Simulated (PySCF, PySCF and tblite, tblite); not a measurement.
# C5H10N2: a scan of pyramidal angle, part 2 of 4

PySCF and tblite. Atoms count from 0.

## (9) Shieldings, coordinate held at 24.5: B3LYP/pcSseg-1

What the job is given:

```
{"job": {"kind": "nmr", "xc": "B3LYP", "basis": "pcSseg-1", "every": 1, "pop": false}, "charge": 0, "multiplicity": 1}
C      1.943312     0.160438    -1.740474
N      1.302769    -0.301063    -0.761668
C      0.990311     0.497542     0.333697
C      0.845475    -0.200683     1.669972
C     -0.389857     0.252858     0.984919
N     -1.309507    -0.679156     0.469305
C     -2.220456    -0.225654    -0.552869
H      2.315918     1.188716    -1.803139
H      2.141865    -0.490756    -2.577451
H      1.368903     1.524222     0.334460
H      1.049490    -1.260107     1.675302
H      1.183313     0.324668     2.549268
H     -0.880248     1.147635     1.354504
H     -0.911815    -1.591289     0.296704
H     -2.966423    -0.999018    -0.726839
H     -1.726229     0.008097    -1.507343
H     -2.724404     0.674116    -0.198055
```

Output:

```text
coarse grid: 13760 points
cycle   1  E = -305.8452295520  dE =  9.678e-01  |g| = 4.478e-01  |ddm| = 3.634e+00
cycle   2  E = -305.8019321665  dE =  4.330e-02  |g| = 6.329e-01  |ddm| = 1.135e+00
cycle   3  E = -305.8937043137  dE = -9.177e-02  |g| = 1.415e-01  |ddm| = 7.331e-01
cycle   4  E = -305.8977266258  dE = -4.022e-03  |g| = 4.423e-02  |ddm| = 1.263e-01
cycle   5  E = -305.8981241426  dE = -3.975e-04  |g| = 1.278e-02  |ddm| = 4.041e-02
cycle   6  E = -305.8981563858  dE = -3.224e-05  |g| = 4.055e-03  |ddm| = 1.483e-02
cycle   7  E = -305.8981598548  dE = -3.469e-06  |g| = 5.730e-04  |ddm| = 3.969e-03
final grid: 131744 points
cycle   8  E = -305.9523931189  dE = -4.377e-05  |g| = 6.791e-03  |ddm| = 2.951e-02
cycle   9  E = -305.9523870164  dE =  6.103e-06  |g| = 8.481e-03  |ddm| = 1.439e-02
cycle  10  E = -305.9524041064  dE = -1.709e-05  |g| = 1.816e-03  |ddm| = 8.861e-03
cycle  11  E = -305.9524048453  dE = -7.388e-07  |g| = 2.763e-04  |ddm| = 1.514e-03
cycle  12  E = -305.9524048579  dE = -1.262e-08  |g| = 1.247e-04  |ddm| = 2.819e-04
cycle  13  E = -305.9524048612  dE = -3.344e-09  |g| = 2.552e-05  |ddm| = 1.385e-04
cycle  14  E = -305.9524048614  dE = -1.323e-10  |g| = 6.639e-06  |ddm| = 2.862e-05
converged SCF energy = -305.9524048614

GIAO shielding tensors (ppm)
atom      isotropic    diamagn.    paramagn.     s11        s22        s33       span
  0 C       32.614     252.501    -219.887    -70.598     53.038    115.402    186.000
  1 N     -152.256     328.268    -480.524   -516.054   -193.816    253.101    769.155
  2 C      128.663     251.522    -122.859     85.845    103.770    196.374    110.529
  3 C      160.788     254.207     -93.419    135.836    161.638    184.889     49.053
  4 C      133.114     246.439    -113.325     95.916    123.525    179.901     83.985
  5 N      221.650     319.854     -98.205    168.294    226.938    269.717    101.423
  6 C      144.379     244.046     -99.667    122.322    130.071    180.745     58.422
  7 H       24.030      30.610      -6.580     20.551     24.375     27.164      6.613
  8 H       24.863      30.216      -5.353     23.284     23.587     27.717      4.432
  9 H       29.256      33.571      -4.315     25.521     27.419     34.830      9.309
 10 H       30.871      32.081      -1.209     25.873     29.542     37.200     11.327
 11 H       30.538      31.100      -0.562     25.594     26.939     39.081     13.487
 12 H       29.415      31.963      -2.548     23.632     28.497     36.115     12.482
 13 H       31.166      34.501      -3.335     22.172     31.494     39.831     17.658
 14 H       29.078      28.072       1.006     24.539     26.693     36.002     11.463
 15 H       28.921      31.080      -2.159     23.113     28.494     35.155     12.041
 16 H       29.430      29.367       0.062     25.626     27.360     35.304      9.679
```

It took 17 s on 1 thread of AMD EPYC 7B13, shared host; peak memory 0.77 GiB.

This run: HOMO -5.48 eV, LUMO -0.35 eV; dipole 1.13 D.

## (10) Shieldings, coordinate held at -33.1: B3LYP/pcSseg-1

What the job is given:

```
{"job": {"kind": "nmr", "xc": "B3LYP", "basis": "pcSseg-1", "every": 1, "pop": false}, "charge": 0, "multiplicity": 1}
C      1.931676     0.238332    -1.786561
N      1.306981    -0.279930    -0.830846
C      0.965117     0.476852     0.290871
C      0.904525    -0.249972     1.613542
C     -0.364861     0.192396     0.970978
N     -1.217234    -0.803561     0.409037
C     -2.096705    -0.285312    -0.618819
H      2.253715     1.286907    -1.822627
H      2.176220    -0.380490    -2.636118
H      1.300793     1.519549     0.304365
H      1.113603    -1.306291     1.570310
H      1.262803     0.259689     2.494367
H     -0.854239     1.080685     1.387077
H     -1.761452    -1.242197     1.146759
H     -2.712971    -1.097988    -0.998331
H     -1.482278     0.096351    -1.433679
H     -2.753269     0.525961    -0.266454
```

Output:

```text
coarse grid: 13760 points
cycle   1  E = -305.8397654487  dE =  9.625e-01  |g| = 4.684e-01  |ddm| = 3.619e+00
cycle   2  E = -305.7792329465  dE =  6.053e-02  |g| = 7.021e-01  |ddm| = 1.388e+00
cycle   3  E = -305.8927433974  dE = -1.135e-01  |g| = 1.460e-01  |ddm| = 8.889e-01
cycle   4  E = -305.8969913325  dE = -4.248e-03  |g| = 4.599e-02  |ddm| = 1.246e-01
cycle   5  E = -305.8974301472  dE = -4.388e-04  |g| = 1.198e-02  |ddm| = 4.014e-02
cycle   6  E = -305.8974571567  dE = -2.701e-05  |g| = 3.957e-03  |ddm| = 1.345e-02
cycle   7  E = -305.8974603498  dE = -3.193e-06  |g| = 5.070e-04  |ddm| = 3.469e-03
final grid: 131744 points
cycle   8  E = -305.9513172862  dE = -4.096e-05  |g| = 6.453e-03  |ddm| = 2.570e-02
cycle   9  E = -305.9513108474  dE =  6.439e-06  |g| = 8.291e-03  |ddm| = 1.426e-02
cycle  10  E = -305.9513271960  dE = -1.635e-05  |g| = 1.828e-03  |ddm| = 8.961e-03
cycle  11  E = -305.9513279343  dE = -7.383e-07  |g| = 2.705e-04  |ddm| = 1.498e-03
cycle  12  E = -305.9513279471  dE = -1.285e-08  |g| = 1.098e-04  |ddm| = 2.725e-04
cycle  13  E = -305.9513279496  dE = -2.468e-09  |g| = 2.467e-05  |ddm| = 1.200e-04
cycle  14  E = -305.9513279497  dE = -1.236e-10  |g| = 5.580e-06  |ddm| = 2.530e-05
converged SCF energy = -305.9513279497

GIAO shielding tensors (ppm)
atom      isotropic    diamagn.    paramagn.     s11        s22        s33       span
  0 C       31.176     252.461    -221.285    -72.739     52.027    114.239    186.978
  1 N     -158.392     325.985    -484.377   -543.753   -185.974    254.552    798.305
  2 C      127.393     249.005    -121.611     87.437    102.760    191.982    104.545
  3 C      159.420     253.153     -93.733    137.175    157.593    183.493     46.318
  4 C      133.196     248.659    -115.463    105.889    111.932    181.766     75.877
  5 N      209.415     316.186    -106.771    177.449    203.237    247.559     70.109
  6 C      142.186     244.102    -101.916    117.058    129.721    179.779     62.721
  7 H       23.926      30.300      -6.374     20.330     24.411     27.038      6.707
  8 H       24.704      29.681      -4.977     23.101     23.594     27.416      4.316
  9 H       29.256      32.859      -3.603     25.404     27.197     35.168      9.765
 10 H       30.488      31.347      -0.859     25.216     28.823     37.426     12.211
 11 H       30.633      31.049      -0.416     25.705     26.996     39.198     13.493
 12 H       29.315      32.168      -2.853     23.361     28.238     36.346     12.985
 13 H       31.104      31.352      -0.247     21.314     31.512     40.487     19.173
 14 H       29.148      28.480       0.668     25.023     26.522     35.899     10.876
 15 H       29.461      31.311      -1.850     24.354     29.583     34.447     10.093
 16 H       29.303      29.122       0.181     25.125     27.088     35.695     10.570
```

Run time: 17 s. Hardware: 1 thread of AMD EPYC 7B13, shared host; peak memory 0.77 GiB.

In short: HOMO -6.00 eV, LUMO -0.30 eV; dipole 1.71 D.

## (11) Shieldings, coordinate held at -12.1: B3LYP/pcSseg-1

What the job is given:

```
{"job": {"kind": "nmr", "xc": "B3LYP", "basis": "pcSseg-1", "every": 1, "pop": false}, "charge": 0, "multiplicity": 1}
C      2.090257     0.154043    -1.749277
N      1.426229    -0.314681    -0.791399
C      1.047507     0.489342     0.277684
C      0.851186    -0.193219     1.612439
C     -0.356511     0.263451     0.877891
N     -1.231509    -0.675190     0.311296
C     -2.319643    -0.235867    -0.511837
H      2.430411     1.194165    -1.816900
H      2.348911    -0.503006    -2.564670
H      1.417587     1.520039     0.287987
H      1.039701    -1.255672     1.622119
H      1.163700     0.331072     2.502419
H     -0.830636     1.185286     1.221491
H     -1.286320    -1.584910     0.728359
H     -2.785829    -1.098710    -0.982668
H     -1.941637     0.421774    -1.297701
H     -3.092623     0.313186     0.051579
```

Output:

```text
coarse grid: 13760 points
cycle   1  E = -305.8358391637  dE =  9.889e-01  |g| = 4.635e-01  |ddm| = 3.639e+00
cycle   2  E = -305.7787495319  dE =  5.709e-02  |g| = 6.895e-01  |ddm| = 1.294e+00
cycle   3  E = -305.8877842589  dE = -1.090e-01  |g| = 1.414e-01  |ddm| = 8.469e-01
cycle   4  E = -305.8918319498  dE = -4.048e-03  |g| = 4.355e-02  |ddm| = 1.215e-01
cycle   5  E = -305.8922161866  dE = -3.842e-04  |g| = 1.279e-02  |ddm| = 4.141e-02
cycle   6  E = -305.8922494065  dE = -3.322e-05  |g| = 3.406e-03  |ddm| = 1.482e-02
cycle   7  E = -305.8922517800  dE = -2.373e-06  |g| = 5.590e-04  |ddm| = 3.111e-03
final grid: 131744 points
cycle   8  E = -305.9464163490  dE = -3.927e-05  |g| = 6.584e-03  |ddm| = 2.789e-02
cycle   9  E = -305.9464095001  dE =  6.849e-06  |g| = 8.506e-03  |ddm| = 1.497e-02
cycle  10  E = -305.9464266801  dE = -1.718e-05  |g| = 1.809e-03  |ddm| = 9.251e-03
cycle  11  E = -305.9464274108  dE = -7.307e-07  |g| = 2.571e-04  |ddm| = 1.481e-03
cycle  12  E = -305.9464274212  dE = -1.034e-08  |g| = 1.280e-04  |ddm| = 2.874e-04
cycle  13  E = -305.9464274246  dE = -3.456e-09  |g| = 1.933e-05  |ddm| = 1.333e-04
cycle  14  E = -305.9464274247  dE = -7.424e-11  |g| = 6.189e-06  |ddm| = 2.027e-05
converged SCF energy = -305.9464274247

GIAO shielding tensors (ppm)
atom      isotropic    diamagn.    paramagn.     s11        s22        s33       span
  0 C       33.383     252.281    -218.898    -69.105     54.472    114.781    183.886
  1 N     -159.098     326.754    -485.852   -539.421   -191.489    253.617    793.038
  2 C      126.702     250.935    -124.233     83.209    103.554    193.343    110.134
  3 C      160.528     253.523     -92.995    136.668    161.727    183.188     46.520
  4 C      134.764     245.311    -110.547     96.694    124.913    182.684     85.990
  5 N      236.884     321.506     -84.622    164.679    256.399    289.576    124.897
  6 C      145.413     241.932     -96.519    119.819    133.556    182.864     63.045
  7 H       24.032      30.405      -6.373     20.593     24.331     27.171      6.578
  8 H       24.783      29.905      -5.122     23.180     23.659     27.511      4.331
  9 H       29.435      33.307      -3.872     25.545     27.536     35.225      9.680
 10 H       30.838      32.065      -1.226     25.857     29.364     37.295     11.438
 11 H       30.492      31.103      -0.611     25.576     26.900     38.998     13.422
 12 H       29.306      31.638      -2.333     23.177     28.441     36.299     13.122
 13 H       31.501      33.830      -2.328     20.932     31.765     41.807     20.875
 14 H       29.039      28.269       0.769     24.827     26.510     35.779     10.951
 15 H       29.208      30.542      -1.334     23.949     28.398     35.278     11.330
 16 H       28.820      27.680       1.141     23.423     27.077     35.961     12.538
```

Run time: 16 s. Hardware: 1 thread of AMD EPYC 7B13, shared host; peak memory 0.77 GiB.

This run: HOMO -5.35 eV, LUMO -0.21 eV; dipole 0.93 D.

## (12) Shieldings, coordinate held at 13: B3LYP/pcSseg-1

What the job is given:

```
{"job": {"kind": "nmr", "xc": "B3LYP", "basis": "pcSseg-1", "every": 1, "pop": false}, "charge": 0, "multiplicity": 1}
C      2.054518     0.190507    -1.724724
N      1.393348    -0.284067    -0.765731
C      1.032261     0.503297     0.320183
C      0.836276    -0.208643     1.643192
C     -0.374502     0.253119     0.921617
N     -1.273485    -0.665836     0.371430
C     -2.310939    -0.239256    -0.522477
H      2.411191     1.225117    -1.776734
H      2.291578    -0.457007    -2.554474
H      1.405868     1.531203     0.347684
H      1.038780    -1.268571     1.636925
H      1.144200     0.302053     2.542155
H     -0.868008     1.152805     1.277334
H     -0.983058    -1.625891     0.327197
H     -3.092545    -0.997252    -0.552609
H     -1.957200    -0.062280    -1.550253
H     -2.741466     0.690895    -0.148349
```

Output:

```text
coarse grid: 13760 points
cycle   1  E = -305.8407946628  dE =  9.855e-01  |g| = 4.525e-01  |ddm| = 3.647e+00
cycle   2  E = -305.7933590927  dE =  4.744e-02  |g| = 6.505e-01  |ddm| = 1.167e+00
cycle   3  E = -305.8902864715  dE = -9.693e-02  |g| = 1.410e-01  |ddm| = 7.632e-01
cycle   4  E = -305.8943227048  dE = -4.036e-03  |g| = 4.301e-02  |ddm| = 1.248e-01
cycle   5  E = -305.8946958045  dE = -3.731e-04  |g| = 1.295e-02  |ddm| = 4.079e-02
cycle   6  E = -305.8947297473  dE = -3.394e-05  |g| = 3.769e-03  |ddm| = 1.528e-02
cycle   7  E = -305.8947327006  dE = -2.953e-06  |g| = 5.819e-04  |ddm| = 3.638e-03
final grid: 131744 points
cycle   8  E = -305.9485475232  dE = -4.204e-05  |g| = 6.497e-03  |ddm| = 3.001e-02
cycle   9  E = -305.9485413650  dE =  6.158e-06  |g| = 8.275e-03  |ddm| = 1.456e-02
cycle  10  E = -305.9485575635  dE = -1.620e-05  |g| = 1.769e-03  |ddm| = 8.864e-03
cycle  11  E = -305.9485582646  dE = -7.012e-07  |g| = 2.687e-04  |ddm| = 1.466e-03
cycle  12  E = -305.9485582761  dE = -1.147e-08  |g| = 1.311e-04  |ddm| = 2.867e-04
cycle  13  E = -305.9485582798  dE = -3.675e-09  |g| = 2.128e-05  |ddm| = 1.385e-04
cycle  14  E = -305.9485582799  dE = -8.947e-11  |g| = 6.457e-06  |ddm| = 2.366e-05
converged SCF energy = -305.9485582799

GIAO shielding tensors (ppm)
atom      isotropic    diamagn.    paramagn.     s11        s22        s33       span
  0 C       33.709     252.341    -218.632    -68.895     54.710    115.311    184.206
  1 N     -154.635     327.925    -482.560   -521.831   -194.890    252.816    774.647
  2 C      128.255     251.514    -123.259     84.580    104.214    195.971    111.391
  3 C      160.870     254.041     -93.171    135.520    162.166    184.924     49.404
  4 C      132.648     245.354    -112.706     95.232    122.933    179.780     84.548
  5 N      231.879     320.917     -89.038    165.735    242.051    287.851    122.116
  6 C      144.794     242.594     -97.800    121.991    130.464    181.926     59.935
  7 H       24.069      30.555      -6.486     20.638     24.368     27.201      6.563
  8 H       24.869      30.139      -5.270     23.273     23.623     27.710      4.437
  9 H       29.378      33.569      -4.191     25.579     27.625     34.928      9.349
 10 H       30.927      32.145      -1.218     26.006     29.584     37.192     11.186
 11 H       30.513      31.131      -0.618     25.603     26.995     38.940     13.337
 12 H       29.391      31.838      -2.448     23.483     28.744     35.945     12.462
 13 H       31.484      34.609      -3.125     21.697     31.780     40.974     19.277
 14 H       28.887      27.603       1.284     24.159     26.639     35.864     11.705
 15 H       28.649      30.263      -1.614     22.696     27.721     35.532     12.836
 16 H       29.347      29.082       0.265     25.437     27.413     35.191      9.754
```

Wall time 17 s (1 thread of AMD EPYC 7B13, shared host); peak memory 0.77 GiB.

In short: HOMO -5.27 eV, LUMO -0.26 eV; dipole 0.79 D.

## (13) Shieldings, coordinate held at 33.3: B3LYP/pcSseg-1

What the job is given:

```
{"job": {"kind": "nmr", "xc": "B3LYP", "basis": "pcSseg-1", "every": 1, "pop": false}, "charge": 0, "multiplicity": 1}
C      1.883560     0.128499    -1.744589
N      1.230150    -0.308760    -0.763981
C      0.941099     0.500462     0.332558
C      0.847751    -0.192438     1.676726
C     -0.409953     0.249383     1.023232
N     -1.338277    -0.704524     0.532296
C     -2.163800    -0.212323    -0.556134
H      2.283177     1.145655    -1.817574
H      2.065995    -0.535879    -2.574980
H      1.316704     1.527457     0.315177
H      1.061460    -1.249887     1.679935
H      1.207443     0.339781     2.542818
H     -0.902234     1.135238     1.410816
H     -0.835683    -1.534243     0.230850
H     -2.866393    -0.993549    -0.840346
H     -1.582361     0.081737    -1.439904
H     -2.726221     0.653958    -0.206607
```

Output:

```text
coarse grid: 13760 points
cycle   1  E = -305.8483047270  dE =  9.535e-01  |g| = 4.423e-01  |ddm| = 3.620e+00
cycle   2  E = -305.8089148684  dE =  3.939e-02  |g| = 6.150e-01  |ddm| = 1.101e+00
cycle   3  E = -305.8956452588  dE = -8.673e-02  |g| = 1.414e-01  |ddm| = 7.027e-01
cycle   4  E = -305.8996206951  dE = -3.975e-03  |g| = 4.526e-02  |ddm| = 1.269e-01
cycle   5  E = -305.9000394445  dE = -4.187e-04  |g| = 1.252e-02  |ddm| = 4.006e-02
cycle   6  E = -305.9000698760  dE = -3.043e-05  |g| = 4.217e-03  |ddm| = 1.431e-02
cycle   7  E = -305.9000736552  dE = -3.779e-06  |g| = 5.706e-04  |ddm| = 4.108e-03
final grid: 131744 points
cycle   8  E = -305.9540178767  dE = -4.467e-05  |g| = 6.768e-03  |ddm| = 2.871e-02
cycle   9  E = -305.9540121491  dE =  5.728e-06  |g| = 8.353e-03  |ddm| = 1.367e-02
cycle  10  E = -305.9540287638  dE = -1.661e-05  |g| = 1.870e-03  |ddm| = 8.515e-03
cycle  11  E = -305.9540295511  dE = -7.873e-07  |g| = 2.533e-04  |ddm| = 1.536e-03
cycle  12  E = -305.9540295621  dE = -1.107e-08  |g| = 1.000e-04  |ddm| = 2.438e-04
cycle  13  E = -305.9540295644  dE = -2.233e-09  |g| = 2.614e-05  |ddm| = 1.204e-04
cycle  14  E = -305.9540295645  dE = -1.429e-10  |g| = 6.386e-06  |ddm| = 2.921e-05
converged SCF energy = -305.9540295645

GIAO shielding tensors (ppm)
atom      isotropic    diamagn.    paramagn.     s11        s22        s33       span
  0 C       31.756     252.470    -220.715    -71.618     50.959    115.926    187.545
  1 N     -149.670     328.501    -478.171   -510.466   -192.644    254.100    764.566
  2 C      129.424     251.261    -121.837     87.356    104.444    196.473    109.116
  3 C      160.738     254.310     -93.572    135.781    161.156    185.277     49.496
  4 C      132.549     247.510    -114.961     95.169    122.781    179.698     84.529
  5 N      214.484     319.309    -104.825    172.429    215.590    255.434     83.005
  6 C      143.145     245.269    -102.123    120.367    129.109    179.959     59.592
  7 H       24.008      30.565      -6.558     20.543     24.333     27.147      6.604
  8 H       24.833      30.200      -5.367     23.232     23.551     27.716      4.484
  9 H       29.183      33.529      -4.346     25.422     27.247     34.881      9.459
 10 H       30.881      32.011      -1.130     25.815     29.551     37.277     11.462
 11 H       30.568      31.125      -0.558     25.612     26.896     39.195     13.583
 12 H       29.451      32.105      -2.654     23.868     28.333     36.152     12.284
 13 H       30.826      34.390      -3.564     22.494     31.153     38.831     16.337
 14 H       29.209      28.479       0.730     24.818     26.672     36.137     11.319
 15 H       29.192      31.685      -2.493     23.585     29.186     34.806     11.222
 16 H       29.520      29.613      -0.093     25.873     27.319     35.369      9.496
```

Wall time 17 s (1 thread of AMD EPYC 7B13, shared host); peak memory 0.77 GiB.

This run: HOMO -5.74 eV, LUMO -0.45 eV; dipole 1.59 D.

(Part 2 of 4 ends here.)
